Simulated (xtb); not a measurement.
# GFN2-xTB run of C2H3BF3N (SMILES CC#N->B(F)(F)F), part 2 of 2

xtb 6.7.1. Earlier steps stand in the parts before.

## (3) The distorted shape, same level

mol.coord reads:

```
$coord
      1.467287298096     -2.552197963505     -3.348738312022  b
      1.396989486260     -2.525174879923     -0.162112045327  n
      1.435275337545     -2.549287785273      1.995520551987  c
      1.473372216218     -2.576821094909      4.673961669248  c
     -0.458683773600     -2.646381913557      5.384819945548  h
      2.400812003661     -0.870965322209      5.361821978611  h
      2.508167344801     -4.234772310349      5.325652620586  h
      3.957530590606     -2.556468744547     -3.859039954716  f
     -1.222803980723      2.147012336494     -4.718457160578  f
      0.247809235353     -4.703537772824     -3.929451150120  f
$end
```

Started as:

```sh
xtb mol.coord --uhf 0 --grad > xtb.out
```

Log:

```text
* xtb version 6.7.1
   ID    Z sym.   atoms
    1    5 b      1
    2    7 n      2
    3    6 c      3, 4
    4    1 h      5-7
    5    9 f      8-10

           -------------------------------------------------
          |                Calculation Setup                |
           -------------------------------------------------

          program call               : xtb mol.coord --uhf 0 --grad
          coordinate file            : mol.coord
          omp threads                :                     1

molecular fragmentation (1/2 indicates fragments):
1111111121
# atoms in fragment 1/2:     9     1
 fragment masses (1/2) :       89.86       19.00
CMA distance (Bohr)    :   7.003
constraining FC (au)   :  0.0500

           -------------------------------------------------
          |                 G F N 2 - x T B                 |
           -------------------------------------------------

      * Hamiltonian:
        H0-scaling (s, p, d)           1.850000    2.230000    2.230000
        zeta-weighting                 0.500000
      * Dispersion:
        s8                             2.700000
        a1                             0.520000
        a2                             5.000000
        s9                             5.000000
      * Repulsion:
        kExp                           1.500000    1.000000
        rExp                           1.000000
      * Coulomb:
        alpha                          2.000000
        third order                    shell-resolved
        anisotropic                    true
        a3                             3.000000
        a5                             4.000000
        cn-shift                       1.200000
        cn-exp                         4.000000
        max-rad                        5.000000

          ...................................................
          :                      SETUP                      :
          :.................................................:
          :  # basis functions                  31          :
          :  # atomic orbitals                  31          :
          :  # shells                           17          :
          :  # electrons                        40          :
          :  max. iterations                   250          :
          :  Hamiltonian                  GFN2-xTB          :
          :  restarted?                      false          :
          :  GBSA solvation                  false          :
          :  PC potential                    false          :
          :  electronic temp.          300.0000000     K    :
          :  accuracy                    1.0000000          :
          :  -> integral cutoff          0.2500000E+02      :
          :  -> integral neglect         0.1000000E-07      :
          :  -> SCF convergence          0.1000000E-05 Eh   :
          :  -> wf. convergence          0.1000000E-03 e    :
          :  Broyden damping             0.4000000          :
          :  net charge                          0          :
          :  unpaired electrons                  0          :
          ...................................................

 iter      E             dE          RMSdq      gap      omega  full diag
   1    -24.1354526 -0.241355E+02  0.842E+00    3.32       0.0  T
   2    -23.3270759  0.808377E+00  0.953E+00    0.02       1.0  T
   3    -24.1948450 -0.867769E+00  0.488E+00    3.33       1.0  T
   4    -24.2637095 -0.688644E-01  0.274E+00    1.72       1.0  T
   5    -24.3262269 -0.625174E-01  0.117E+00    0.33       1.0  T
   6    -24.2931352  0.330917E-01  0.229E+00    0.30       1.0  T
   7    -24.1571093  0.136026E+00  0.416E+00    0.20       1.0  T
   8    -23.8470683  0.310041E+00  0.595E+00    0.10       1.0  T
   9    -24.2933915 -0.446323E+00  0.205E+00    0.99       1.0  T
  10    -24.3308326 -0.374411E-01  0.418E-01    0.54       1.0  T
  11    -24.3267875  0.404506E-02  0.727E-01    0.60       1.0  T
  12    -24.3330295 -0.624199E-02  0.203E-01    0.51       1.0  T
  13    -24.3327696  0.259907E-03  0.238E-01    0.51       1.0  T
  14    -24.3335693 -0.799665E-03  0.109E-01    0.49       1.0  T
  15    -24.3337242 -0.154859E-03  0.623E-02    0.48       1.0  T
  16    -24.3337493 -0.251894E-04  0.353E-02    0.47       1.0  T
  17    -24.3337404  0.890814E-05  0.289E-02    0.47       1.1  T
  18    -24.3337495 -0.901541E-05  0.170E-02    0.47       1.9  T
  19    -24.3337534 -0.393017E-05  0.838E-03    0.47       3.8  T
  20    -24.3337545 -0.112427E-05  0.152E-03    0.47      20.8  T
  21    -24.3337545 -0.352904E-07  0.682E-04    0.47      46.4  T
  22    -24.3337545 -0.371130E-08  0.309E-04    0.47     102.3  T

   *** convergence criteria satisfied after 22 iterations ***

         #    Occupation            Energy/Eh            Energy/eV
      -------------------------------------------------------------
         1        2.0000           -0.8410190             -22.8853
       ...           ...                  ...                  ...
        14        2.0000           -0.5461333             -14.8610
        15        2.0000           -0.5241710             -14.2634
        16        2.0000           -0.5180516             -14.0969
        17        2.0000           -0.5175459             -14.0831
        18        2.0000           -0.3621628              -9.8550
        19        1.9999           -0.3573815              -9.7248
        20        1.9998           -0.3571834              -9.7195 (HOMO)
        21        0.0003           -0.3397773              -9.2458 (LUMO)
        22                         -0.3063741              -8.3369
        23                         -0.2854235              -7.7668
        24                         -0.1140190              -3.1026
        25                          0.0759692               2.0672
       ...                                ...                  ...
        31                          1.1599836              31.5648
      -------------------------------------------------------------
                  HL-Gap            0.0174061 Eh            0.4736 eV
             Fermi-level           -0.3481966 Eh           -9.4749 eV

 SCC (total)                   0 d,  0 h,  0 min,  0.011 sec
 SCC setup                      ...        0 min,  0.000 sec (  0.868%)
 Dispersion                     ...        0 min,  0.000 sec (  0.484%)
 classical contributions        ...        0 min,  0.000 sec (  0.093%)
 integral evaluation            ...        0 min,  0.001 sec (  8.446%)
 iterations                     ...        0 min,  0.007 sec ( 69.958%)
 molecular gradient             ...        0 min,  0.002 sec ( 19.139%)
 printout                       ...        0 min,  0.000 sec (  0.872%)

         :::::::::::::::::::::::::::::::::::::::::::::::::::::
         ::                     SUMMARY                     ::
         :::::::::::::::::::::::::::::::::::::::::::::::::::::
         :: total energy             -24.124314934073 Eh    ::
         :: gradient norm              0.079598517212 Eh/a0 ::
         :: HOMO-LUMO gap              0.473644797006 eV    ::
         ::.................................................::
         :: SCC energy               -24.333750964204 Eh    ::
         :: -> isotropic ES            0.131216657893 Eh    ::
         :: -> anisotropic ES         -0.007131821394 Eh    ::
         :: -> anisotropic XC          0.014888208909 Eh    ::
         :: -> dispersion             -0.004053643115 Eh    ::
         :: repulsion energy           0.209436030131 Eh    ::
         :: add. restraining           0.000000000000 Eh    ::
         :: total charge               0.000000000121 e     ::
         :::::::::::::::::::::::::::::::::::::::::::::::::::::

           -------------------------------------------------
          |                Property Printout                |
           -------------------------------------------------

    * Orbital Energies and Occupations

         #    Occupation            Energy/Eh            Energy/eV
      -------------------------------------------------------------
         1        2.0000           -0.8410190             -22.8853
       ...           ...                  ...                  ...
         8        2.0000           -0.6149744             -16.7343
         9        2.0000           -0.5961964             -16.2233
        10        2.0000           -0.5753963             -15.6573
        11        2.0000           -0.5641682             -15.3518
        12        2.0000           -0.5598177             -15.2334
        13        2.0000           -0.5500685             -14.9681
        14        2.0000           -0.5461333             -14.8610
        15        2.0000           -0.5241710             -14.2634
        16        2.0000           -0.5180516             -14.0969
        17        2.0000           -0.5175459             -14.0831
        18        2.0000           -0.3621628              -9.8550
        19        1.9999           -0.3573815              -9.7248
        20        1.9998           -0.3571834              -9.7195 (HOMO)
        21        0.0003           -0.3397773              -9.2458 (LUMO)
        22                         -0.3063741              -8.3369
        23                         -0.2854235              -7.7668
        24                         -0.1140190              -3.1026
        25                          0.0759692               2.0672
        26                          0.1276992               3.4749
        27                          0.1482046               4.0329
        28                          0.1484904               4.0406
        29                          0.3395509               9.2397
        30                          0.3622914               9.8584
        31                          1.1599836              31.5648
      -------------------------------------------------------------
                  HL-Gap            0.0174061 Eh            0.4736 eV
             Fermi-level           -0.3481966 Eh           -9.4749 eV

     #   Z          covCN         q      C6AA      α(0)
     1   5          2.232     0.558    24.504    10.030
     2   7          1.700    -0.056    22.940     7.080
     3   6          1.890     0.169    27.063     8.402
     4   6          3.754    -0.120    22.865     6.818
     5   1          0.925     0.137     1.482     1.904
     6   1          0.925     0.137     1.482     1.904
     7   1          0.925     0.133     1.515     1.925
     8   9          0.722    -0.233    11.595     4.021
     9   9          0.000    -0.492    15.214     4.543
    10   9          0.722    -0.232    11.583     4.019

 Mol. C6AA /au·bohr⁶  :       1134.706231
 Mol. C8AA /au·bohr⁸  :      26383.146989
 Mol. α(0) /au        :         50.645998

Wiberg/Mayer (AO) data.
largest (>0.10) Wiberg bond orders for each atom

 ---------------------------------------------------------------------------
     #   Z sym  total        # sym  WBO       # sym  WBO       # sym  WBO
 ---------------------------------------------------------------------------
     1   5      3.333 --    10      1.062     8      1.060     2      0.682
                             9      0.501
     2   7      3.575 --     3      2.628     1      0.682
     3   6      3.928 --     2      2.628     4      1.126
     4   6      3.970 --     3      1.126     7      0.925     5      0.922
                             6      0.922
     5   1      0.979 --     4      0.922
     6   1      0.978 --     4      0.922
     7   1      0.976 --     4      0.925
     8   9      1.203 --     1      1.060
     9   9      0.744 --     1      0.501
    10   9      1.205 --     1      1.062
 ---------------------------------------------------------------------------

Topologies differ in total number of bonds
Writing topology from bond orders to xtbtopo.mol

molecular dipole:
                 x           y           z       tot (Debye)
 q only:        1.024      -1.813       4.228
   full:        0.925      -1.632       4.361      12.068
molecular quadrupole (traceless):
                xx          xy          yy          xz          yz          zz
 q only:        0.398       0.513      -0.111       1.618      -2.795      -0.287
  q+dip:       -0.721       0.671      -1.451       2.523      -4.430       2.172
   full:       -0.018       0.545      -0.607       2.547      -4.507       0.625

           -------------------------------------------------
          | TOTAL ENERGY              -24.124314934073 Eh   |
          | GRADIENT NORM               0.079598517212 Eh/α |
          | HOMO-LUMO GAP               0.473644797006 eV   |
           -------------------------------------------------

------------------------------------------------------------------------
------------------------------------------------------------------------
 total:
 * wall-time:     0 d,  0 h,  0 min,  0.021 sec
 *  cpu-time:     0 d,  0 h,  0 min,  0.021 sec
 * ratio c/w:     0.988 speedup
 SCF:
 * wall-time:     0 d,  0 h,  0 min,  0.011 sec
 *  cpu-time:     0 d,  0 h,  0 min,  0.011 sec
 * ratio c/w:     0.990 speedup
```

Standard error:

```text
normal termination of xtb
```

It took 0.039 s on 1 thread of Arm Neoverse N1, shared host.

## (4) Outcome

What follows sums up all 2 parts.

Level: GFN2-xTB.

| quantity | value |
| --- | --- |
| first shape: total energy | -24.28246 Eh |
| first shape: dipole moment | 9.91 D |
| first shape: HOMO energy | -12.61 eV |
| first shape: LUMO energy | -7.79 eV |
| first shape: HOMO–LUMO gap | 4.83 eV |
| first shape: dispersion energy | -11.16 kJ/mol |
| first shape: largest force on an atom | 0.022 eV/Å |
| first shape: mean polarisability (D4 model) | 46.9 bohr³ |
| distorted shape: total energy | -24.12431 Eh |
| distorted shape: dipole moment | 12.07 D |
| distorted shape: HOMO energy | -9.72 eV |
| distorted shape: LUMO energy | -9.25 eV |
| distorted shape: HOMO–LUMO gap | 0.47 eV |
| distorted shape: dispersion energy | -10.64 kJ/mol |
| distorted shape: largest force on an atom | 2.599 eV/Å |
| distorted shape: mean polarisability (D4 model) | 50.6 bohr³ |
| energy change with the B1–F9 bond stretched from 1.343 to 2.956 Å | 4.303 eV |

With the B1–F9 bond stretched from 1.343 to 2.956 Å the energy rises by 4.30 eV (99 kcal/mol). Mulliken charges (distorted shape) run from -0.49 on F9 to +0.56 on B1.
